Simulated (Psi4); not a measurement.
# M06-2X/aug-cc-pVDZ run of GaHClF (SMILES [F][GaH][Cl])

What is the vertical ionisation energy of GaHClF at M06-2X/aug-cc-pVDZ? 

Program for the calculation: Psi4 1.11.

3 further runs of the same task are left out: 3 set aside as unsound or not needed.

## 1. The molecule

The species is GaHClF (4 atoms), meant as a singlet with charge 0. SMILES: `[F][GaH][Cl]`. The coordinates come from a PBE0-D4/def2-TZVP relaxation.

Bond lengths: F1–Ga2 1.744 Å, Ga2–Cl3 2.122 Å, Ga2–H4 1.541 Å. Angles: F1–Ga2–Cl3 113.4°, F1–Ga2–H4 120.8°, Cl3–Ga2–H4 125.8°.

## 2. A single-point energy at M06-2X/aug-cc-pVDZ

calc.py

```python
import psi4

psi4.set_memory('1600 MB')
psi4.set_num_threads(1)
psi4.set_output_file('psi4.out', False)

mol = psi4.geometry("""
F     -1.686800     0.040400     0.266300
Ga     0.024200     0.133600    -0.059000
Cl     1.066200    -1.658900     0.391700
H      0.652000     1.424600    -0.619400
symmetry c1
""")

psi4.set_options({
    'puream': True,
    'e_convergence': 1e-09,
    'd_convergence': 1e-08,
    'scf_type': 'pk',
    'dft_radial_points': 99,
    'dft_spherical_points': 590,
})

E, wfn = psi4.energy('m06-2x/aug-cc-pVDZ', return_wfn=True)
psi4.oeprop(wfn, 'DIPOLE', 'LOWDIN_CHARGES', 'WIBERG_LOWDIN_INDICES', title='M06-2X')
print('E =', round(E, 9))
```

Started as:

```console
python calc.py
```

psi4.out:

```text
[...]
  Running in c1 symmetry.
[...]
  Nuclear repulsion =  256.152621511389611
[...]
  Multiplicity = 1
[...]
  Nalpha       = 29
  Nbeta        = 29
[...]
    Number of basis functions: 95
[...]
   @RKS iter   1: -2484.84126492108044   -3.51299e+00   1.20354e-02 ADIIS/DIIS
[...]
   @RKS iter  11: -2485.52894780040924   -2.22826e-11   8.59153e-09 DIIS
[...]
    Orbital Energies [Eh]
    ---------------------
    Doubly Occupied:
       1A   -374.850561     2A   -102.665380     3A    -46.727060
       4A    -41.485666     5A    -41.482430     6A    -41.481826
       7A    -25.232919     8A     -9.811819     9A     -7.531273
      10A     -7.527733    11A     -7.526985    12A     -5.845478
      13A     -4.121211    14A     -4.114231    15A     -4.111742
      16A     -1.291571    17A     -1.082082    18A     -1.077751
      19A     -1.074634    20A     -1.073407    21A     -1.065869
      22A     -0.914624    23A     -0.569993    24A     -0.498470
      25A     -0.491877    26A     -0.480559    27A     -0.422584
      28A     -0.404474    29A     -0.393925
[...]
  @RKS Final Energy: -2485.52894780040924
   => Energetics <=
    Nuclear Repulsion Energy =            256.1526215113896114
    One-Electron Energy =               -3969.6300316803904025
    Two-Electron Energy =                1281.9282423825973183
    DFT Exchange-Correlation Energy =     -53.9797800140057689
    Empirical Dispersion Energy =           0.0000000000000000
    VV10 Nonlocal Energy =                  0.0000000000000000
    Total Energy =                      -2485.5289478004096964
[...]
 Multipole Moments:
 ------------------------------------------------------------------------------------
     Multipole            Electronic (a.u.)      Nuclear  (a.u.)        Total (a.u.)
 ------------------------------------------------------------------------------------
 L = 1.  Multiply by 2.5417464519 to convert [e a0] to [Debye]
 Dipole X            :         -0.9783208            1.5237224            0.5454016
 Dipole Y            :          1.4746388           -0.8657645            0.6088742
 Dipole Z            :         -0.3499359            0.0430825           -0.3068534
 Magnitude           :                                                    0.8731264
[...]
```

Standard output:

```text
Memory set to   1.490 GiB by Python driver.
  Threads set to 1 by Python driver.
E = -2485.5289478
```

Wall time 23 s (1 thread of AMD EPYC 9R45 (Zen 5), shared host); peak memory 1 GiB.

## 3. The doublet cation at the same level

job.inp

```
memory 1.6 GB

molecule {
  1 2
  F     -1.686800     0.040400     0.266300
  Ga     0.024200     0.133600    -0.059000
  Cl     1.066200    -1.658900     0.391700
  H      0.652000     1.424600    -0.619400
  units angstrom
  symmetry c1
  no_reorient
  no_com
}

set globals {
  reference            uks
  puream               true
  e_convergence        1e-09
  d_convergence        1e-08
  scf_type             pk
  dft_radial_points    99
  dft_spherical_points 590
  maxiter              200
}

energy_value, wavefunction = energy('m06-2x/aug-cc-pVDZ', return_wfn=True)
oeprop(wavefunction, 'QUADRUPOLE', 'WIBERG_LOWDIN_INDICES', 'MULLIKEN_CHARGES')
```

Started as:

```console
psi4 -n 1 job.inp job.out
```

job.out, cut to the lines that bear on the results:

```text
[...]
  Running in c1 symmetry.
[...]
  Nuclear repulsion =  256.152621511389611
[...]
  Multiplicity = 2
[...]
  Nalpha       = 29
  Nbeta        = 28
[...]
    Number of basis functions: 95
[...]
   @UKS iter   1: -2484.29643588096815   -2.96816e+00   1.27947e-02 DIIS/ADIIS
[...]
   @UKS iter  19: -2485.08208214349270   -1.59162e-11   6.10653e-09 DIIS
[...]
   @S^2 Observed:                7.568904765E-01
[...]
  @UKS Final Energy: -2485.08208214349270
   => Energetics <=
    Nuclear Repulsion Energy =            256.1526215113896114
    One-Electron Energy =               -3954.1214328296946405
    Two-Electron Energy =                1266.6915308144386927
    DFT Exchange-Correlation Energy =     -53.8048016396263336
    Empirical Dispersion Energy =           0.0000000000000000
    VV10 Nonlocal Energy =                  0.0000000000000000
    Total Energy =                      -2485.0820821434931531
[...]
 Multipole Moments:
 ------------------------------------------------------------------------------------
     Multipole            Electronic (a.u.)      Nuclear  (a.u.)        Total (a.u.)
 ------------------------------------------------------------------------------------
 L = 1.  Multiply by 2.5417464519 to convert [e a0] to [Debye]
 Dipole X            :         -6.4378316            8.2135056            1.7756740
 Dipole Y            :         41.0810428          -42.0870354           -1.0059926
 Dipole Z            :        -12.4515851           12.4857985            0.0342134
 Magnitude           :                                                    2.0411295
 L = 2.  Multiply by 1.3450342976 to convert [e a0^2] to [Debye ang]
 Quadrupole XX       :       -184.7773742          162.0413822          -22.7359920
 Quadrupole XY       :        103.4246104         -105.8909306           -2.4663202
[...]
  Mulliken Charges: (a.u.)
   Center  Symbol    Alpha    Beta     Spin     Total
       1     F     4.78423  4.74277  0.04146 -0.52700
       2    GA    14.93945 14.93944  0.00000  1.12111
       3    CL     8.80340  7.95515  0.84825  0.24145
       4     H     0.47293  0.36264  0.11029  0.16444
   Total alpha = 29.00000, Total beta = 28.00000, Total charge =  1.00000
  Wiberg Bond Indices using Orthogonal Lowdin Orbitals:
  Total Bond Index:
  Irrep: 1 Size: 4 x 4
[...]
```

Run time: 48 s. Hardware: 1 thread of AMD EPYC 9R45 (Zen 5), shared host; peak memory 1 GiB.

## 4. Summary of results

Level: M06-2X/aug-cc-pVDZ.

```
                                          quantity           value
                      singlet GaHClF: total energy  -2485.52895 Eh
                     singlet GaHClF: dipole moment          2.22 D
                       singlet GaHClF: HOMO energy       -10.72 eV
                       singlet GaHClF: LUMO energy        -1.17 eV
                     singlet GaHClF: HOMO–LUMO gap         9.55 eV
                      doublet cation: total energy  -2485.08208 Eh
doublet cation: HOMO energy (highest over α and β)       -17.55 eV
 doublet cation: LUMO energy (lowest over α and β)       -13.56 eV
                              doublet cation: ⟨S²⟩           0.757
vertical ionisation energy (to the doublet cation)       12.160 eV
```

**Reading.** Removing an electron at fixed nuclei costs 12.16 eV (1173 kJ/mol). −ε(HOMO) before ionisation, 10.72 eV, is 1.44 eV below this ionisation energy. Mulliken charges (doublet cation) run from -0.53 on F1 to +1.12 on Ga2; in a basis this large or diffuse they mean little.
